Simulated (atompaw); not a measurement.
# Pseudopotential generation for La: PAW (atompaw), LDA (PW92)

Aim: build the potential from the settings below, then test how well it stands in for the atom: scattering, ghost states and the plane-wave cutoff that it needs.

Program: atompaw 4.2.0.5. Reference atom: LDA (PW92), scalar-relativistic, spherical and spin-unpolarised. All values are calculated.

## Step 1: Settings

Typed settings, in words:

```json
{"element": "lanthanum (La, Z = 57)", "type": "PAW", "frozen core": "[Kr] 4d10", "valence charge": "11", "reference configuration": "4f0 5s2 5p6 5d1 6s2 6p0", "partial waves": "5s (bound); 6s (bound); 5p (bound); 6p (bound, empty); 5d (bound); 5d channel at 0.1 Ry; 4f (bound, empty); 4f channel at 0.45 Ry", "local potential": "ultrasoft scheme with l = 4 at 0.5 Ry, radius 2.70 bohr", "core correction": "smooth core density matched at 2.85 bohr", "augmentation charge": "besselshape compensation charge, radius 2.75 bohr; PAW radius 3.00 bohr; waves and projectors: bloechl"}
```

The outer shells as boxes (Hund's rule for the drawing; the calculation is spin-unpolarised):

```
[Kr] core
4d [↑↓][↑↓][↑↓][↑↓][↑↓]
4f [  ][  ][  ][  ][  ][  ][  ]
5s [↑↓]
5p [↑↓][↑↓][↑↓]
5d [↑ ][  ][  ][  ][  ]
6s [↑↓]
6p [  ][  ][  ]
```

An earlier all-electron run gives the scale for the radii.

All-electron outer shells of the reference configuration (LDA (PW92), scalar-relativistic, ld1.x):

| shell | level (eV) | outermost node (bohr) | outermost maximum (bohr) |
| --- | --- | --- | --- |
| 4p | -199.61 | 0.34 | 0.63 |
| 4d | -103.83 | 0.32 | 0.68 |
| 5s | -39.07 | 0.77 | 1.41 |
| 5p | -22.48 | 0.83 | 1.58 |
| 4f | -4.59 | – | 0.75 |
| 6s | -3.81 | 1.86 | 3.74 |
| 5d | -3.20 | 0.95 | 2.24 |
| 6p | -1.41 | 2.20 | 4.93 |

## Step 2: Generating the potential

File La.input:

```
La 57
LDA-PW scalarrelativistic loggrid 2001 logderivrange -5 5 251
6 6 5 4 0 0
6 1 0
5 2 1
4 3 0
0 0 0
c
c
c
c
v
v
c
c
c
v
v
c
c
v
v
3
3.00 2.75 2.70 2.85
n
n
y
0.1
n
y
0.45
n
bloechl besselshape
4 0.5 ultrasoft
PWSCFOUT
UPFDX 0.0125d0 UPFXMIN -7.d0 UPFZMESH 57.d0
END
```

Command:

```
atompaw < La.input > La.log
```

What the program wrote to the file La (summary file):

```text
 Completed calculations for La (AE)

 Exchange-correlation type: LDA, Perdew-Wang correlation

 Radial integration grid is logarithmic 
 r0 =   1.1779470E-04 h =   6.7142977E-03   n =      2001 rmax =   8.0000000E+01

 Scalar relativistic calculation

 AEatom converged in  35 iterations
   nz     =  57.00
   delta  =       9.995857701395E-16

 All Electron Orbital energies:         
  n  l      occupancy      energy
  1  0      2.0000000E+00 -2.8452929E+03
  2  0      2.0000000E+00 -4.5302242E+02
  3  0      2.0000000E+00 -9.6862705E+01
  4  0      2.0000000E+00 -1.9534517E+01
  5  0      2.0000000E+00 -2.8717050E+00
  6  0      2.0000000E+00 -2.8025772E-01
  2  1      6.0000000E+00 -4.0623089E+02
  3  1      6.0000000E+00 -8.1919661E+01
  4  1      6.0000000E+00 -1.4670705E+01
  5  1      6.0000000E+00 -1.6521347E+00
  6  1      0.0000000E+00 -1.0378949E-01
  3  2      1.0000000E+01 -6.0392640E+01
  4  2      1.0000000E+01 -7.6313561E+00
  5  2      1.0000000E+00 -2.3549807E-01
  4  3      0.0000000E+00 -3.3705342E-01

 Total energy
   Total                    :   -16973.74492153234678

 ---
 Completed calculations for La (SC)

 Exchange-correlation type: LDA, Perdew-Wang correlation

 Radial integration grid is logarithmic 
 r0 =   1.1779470E-04 h =   6.7142977E-03   n =      2001 rmax =   8.0000000E+01

 Scalar relativistic calculation

 SCatom converged in   4 iterations
   nz     =  57.00
   delta  =       8.423602599424E-16

 Valence Electron Orbital energies:         
  n  l      occupancy      energy
   5  0      2.0000000E+00 -2.8717050E+00
   6  0      2.0000000E+00 -2.8025772E-01
   5  1      6.0000000E+00 -1.6521347E+00
   6  1      0.0000000E+00 -1.0378949E-01
   5  2      1.0000000E+00 -2.3549807E-01
   4  3      0.0000000E+00 -3.3705342E-01

 Total energy
   Total                    :   -16973.74492152145467
   Valence                  :     -444.93377544570006

 PAW parameters: 
       lmax =            3
         rc =    3.0002549468383508     
        irc =         1512
   rc_shape =    2.7679927002080631     
    rc_vloc =    2.7127927560175964     
    rc_core =    2.8624997857512158     
   Vloc: Non norm-conserving form with l= 4;e=   5.0000E-01
   Projector type: Bloechl + Gram-Schmidt ortho.
   Bessel compensation charge shape zeroed at   2.7680E+00

 Number of basis functions     8
 No.   n  nodes  l      Energy         Cp coeff         Occ
  1    5    4    0   -0.2871705E+01 -0.1740429E+01  0.2000000E+01
  2    6    5    0   -0.2802577E+00 -0.3909888E+01  0.2000000E+01
  3    5    3    1   -0.1652135E+01 -0.6126172E+00  0.6000000E+01
  4    6    4    1   -0.1037895E+00 -0.1374692E+01  0.0000000E+00
  5    5    2    2   -0.2354981E+00 -0.7784538E+00  0.1000000E+01
  6  999    3    2    0.1000000E+00  0.1381836E+02  0.0000000E+00
  7    4    0    3   -0.3370534E+00  0.9140510E+01  0.0000000E+00
  8  999    1    3    0.4500000E+00  0.1498619E+02  0.0000000E+00

 Eigenvalues of overlap operator (in the basis of projectors):
    1        9.82178680E-03
    2        2.58260792E-01
    3        7.64922890E-01
    4        1.61047007E+00
    5        2.40418372E+00
    6        3.13264399E+00
    7        7.73392046E+00
    8        3.59337879E+01

 Orbital leakage outside PAW augmentation regions
   orb  is_core?  %out_of_sphere
   1 0    T           0.00
   2 0    T           0.00
   3 0    T           0.00
   4 0    T           0.00
   5 0    F           1.15
   6 0    F          84.07
   2 1    T           0.00
   3 1    T          -0.00
   4 1    T           0.00
   5 1    F           4.62
   6 1    F          94.97
   3 2    T          -0.00
   4 2    T           0.00
   5 2    F          41.76
   4 3    F           2.35

 Summary of PAW energies
   Total valence energy     :   -444.93377397397103
   Smooth energy            :     18.88810633426626
   One center               :   -463.82188030823727
   Smooth kinetic           :     20.65782403718814
   Vloc energy              :      2.14828640869580
   Smooth exch-corr         :    -12.17952414221054
   One-center xc            :   -381.10161287560555
```

Run time: 9.6 s. Hardware: 1 thread of AMD EPYC 9R45, shared host.

Partial waves on a coarse radial grid (AE all-electron, PS pseudo):

| r (bohr) | 4f AE | 4f PS |
| --- | --- | --- |
| 0.115 | 0.0535 | 0.0001 |
| 0.231 | 0.2791 | 0.0013 |
| 0.346 | 0.5442 | 0.0060 |
| 0.462 | 0.7490 | 0.0175 |
| 0.577 | 0.8667 | 0.0383 |
| 0.692 | 0.9140 | 0.0698 |
| 0.808 | 0.9134 | 0.1117 |
| 0.923 | 0.8834 | 0.1608 |
| 1.038 | 0.8371 | 0.2136 |
| 1.154 | 0.7822 | 0.2658 |
| 1.269 | 0.7249 | 0.3123 |
| 1.385 | 0.6672 | 0.3503 |
| 1.500 | 0.6120 | 0.3772 |
| 1.615 | 0.5597 | 0.3926 |
| 1.731 | 0.5106 | 0.3969 |
| 1.846 | 0.4654 | 0.3916 |
| 1.962 | 0.4237 | 0.3783 |
| 2.077 | 0.3858 | 0.3596 |
| 2.192 | 0.3514 | 0.3373 |
| 2.308 | 0.3199 | 0.3130 |
| 2.423 | 0.2915 | 0.2886 |
| 2.538 | 0.2659 | 0.2648 |
| 2.654 | 0.2424 | 0.2421 |
| 2.769 | 0.2214 | 0.2214 |
| 2.885 | 0.2023 | 0.2023 |
| 3.000 | 0.1851 | 0.1851 |

## Step 3: Scattering by logarithmic derivatives

Taken from the files of the generation run. The phase is arctan(r·u′/u) with u = r·R, unwrapped, with energies in Ry. A pole is an energy at which the radial function vanishes at the test radius. The pseudo phase is shifted by a multiple of π to meet the all-electron one at the reference energy. Levels narrower than the energy grid can be missing from the poles. The last column is the largest difference on the grid between −1 and +1 Ry.

```tsv
channel	radius (bohr)	reference (Ry)	poles AE	poles PS	window around the reference with phases within 0.05 rad (Ry)	largest difference near zero (rad)
s	3.00	-0.28	-2.77, 2.92	-2.77, 2.56	below 3.0	0.014
p	3.00	-0.10	-1.41, 4.13	-1.41, 3.89	the whole range	0.008
d	3.00	-0.24	0.64	0.62, 0.89	below 0.7	3.107
f	3.00	-0.34	-0.27, 3.25	-0.27, 3.66	below 1.4	0.006
```

Phases (rad) along the scan:

| E (Ry) | d AE | d PS | s AE | s PS |
| --- | --- | --- | --- | --- |
| -5.00 | 1.416 | 1.414 | 1.397 | 1.397 |
| -4.52 | 1.407 | 1.405 | 1.382 | 1.382 |
| -4.04 | 1.396 | 1.394 | 1.360 | 1.359 |
| -3.56 | 1.383 | 1.380 | 1.317 | 1.316 |
| -3.08 | 1.366 | 1.363 | 1.044 | 1.043 |
| -2.60 | 1.343 | 1.341 | -1.680 | -1.681 |
| -2.12 | 1.310 | 1.308 | -1.773 | -1.774 |
| -1.64 | 1.257 | 1.255 | -1.831 | -1.832 |
| -1.16 | 1.152 | 1.150 | -1.904 | -1.905 |
| -0.68 | 0.817 | 0.816 | -2.028 | -2.028 |
| -0.20 | -0.785 | -0.785 | -2.316 | -2.316 |
| 0.28 | -1.435 | -1.436 | -3.191 | -3.198 |
| 0.76 | -1.600 | -1.654 | -4.127 | -4.141 |
| 1.24 | -1.696 | -4.806 | -4.440 | -4.454 |
| 1.72 | -1.789 | -4.876 | -4.570 | -4.587 |
| 2.20 | -1.931 | -4.948 | -4.643 | -4.666 |
| 2.68 | -2.274 | -5.043 | -4.692 | -4.727 |
| 3.16 | -3.416 | -5.200 | -4.731 | -4.791 |
| 3.64 | -4.233 | -5.525 | -4.766 | -4.899 |
| 4.12 | -4.467 | -6.253 | -4.801 | -5.422 |
| 4.60 | -4.569 | -7.021 | -4.842 | -7.521 |

## Step 4: Plane-wave convergence, by spherical Bessel functions

A separate test, outside the generator: the pseudo-atom's Hamiltonian at the reference potential is diagonalised in spherical Bessel functions j_l(qr) that vanish at 20 bohr, with q² up to the cutoff.

All-electron valence levels (Ry): 5s -2.8717, 6s -0.2803, 5p -1.6521, 6p -0.1038, 5d -0.2355, 4f -0.3371. The lowest levels of each channel (Ry) by cutoff; the last column sums, over occupied levels, occupation times the distance from the level at 400 Ry. A positive value at high cutoff is not a bound level.

| cutoff (Ry) | s #1 | s #2 | p #1 | p #2 | d #1 | f #1 | Σ f·Δε (mRy) |
| --- | --- | --- | --- | --- | --- | --- | --- |
| 8 | -2.8608 | -0.2799 | -1.6072 | -0.0983 | -0.2279 | -0.1253 | 299.6 |
| 10 | -2.8689 | -0.2802 | -1.6361 | -0.1017 | -0.2333 | -0.2225 | 103.8 |
| 15 | -2.8716 | -0.2803 | -1.6515 | -0.1037 | -0.2354 | -0.3129 | 4.4 |
| 18 | -2.8717 | -0.2803 | -1.6520 | -0.1037 | -0.2355 | -0.3244 | 1.1 |
| 21 | -2.8717 | -0.2803 | -1.6521 | -0.1037 | -0.2355 | -0.3308 | 0.2 |
| 25 | -2.8717 | -0.2803 | -1.6521 | -0.1038 | -0.2355 | -0.3352 | 0.0 |
| 30 | -2.8717 | -0.2803 | -1.6521 | -0.1038 | -0.2355 | -0.3366 | 0.0 |
| 400 | -2.8717 | -0.2803 | -1.6521 | -0.1038 | -0.2355 | -0.3371 | 0.0 |

The sum stays within 10 mRy from 15 Ry and within 1 mRy from 21 Ry. The sum leaves out empty levels, which can need more. Ghost test: no level below the all-electron spectrum of its channel (s, p, d, f tested).

## Step 5: What came out

```
                                                quantity                                              value
               cutoffs for 10 and 1 mRy, occupied levels                                    15 Ry and 21 Ry
                                            bound ghosts                                         none found
largest phase difference near zero energy, channels read                                          3.107 rad
         lowest eigenvalue of the overlap (Bessel basis)                                          0.004 (d)
        share of valence orbitals outside the PAW sphere  5s 1 %, 6s 84 %, 5p 5 %, 6p 95 %, 5d 42 %, 4f 2 %
                                                UPF file                                            written
```

**Reading.** The overlap operator is nearly singular (0.004). By its cutoff, 15 Ry for the looser tolerance, it is soft on the atom at that tolerance. The slowest occupied level is 5p: taken alone it needs 15 Ry to come within 1 mRy, against 12 Ry for 5s. That counts occupied waves only; other projectors can need more. No bound ghost shows below the valence levels. Of the channels read, d scatters worst near zero energy, by up to 3.11 rad. A step near π is an extra or missing state, not a misfit of shape. All of this concerns the isolated atom, not yet a solid.
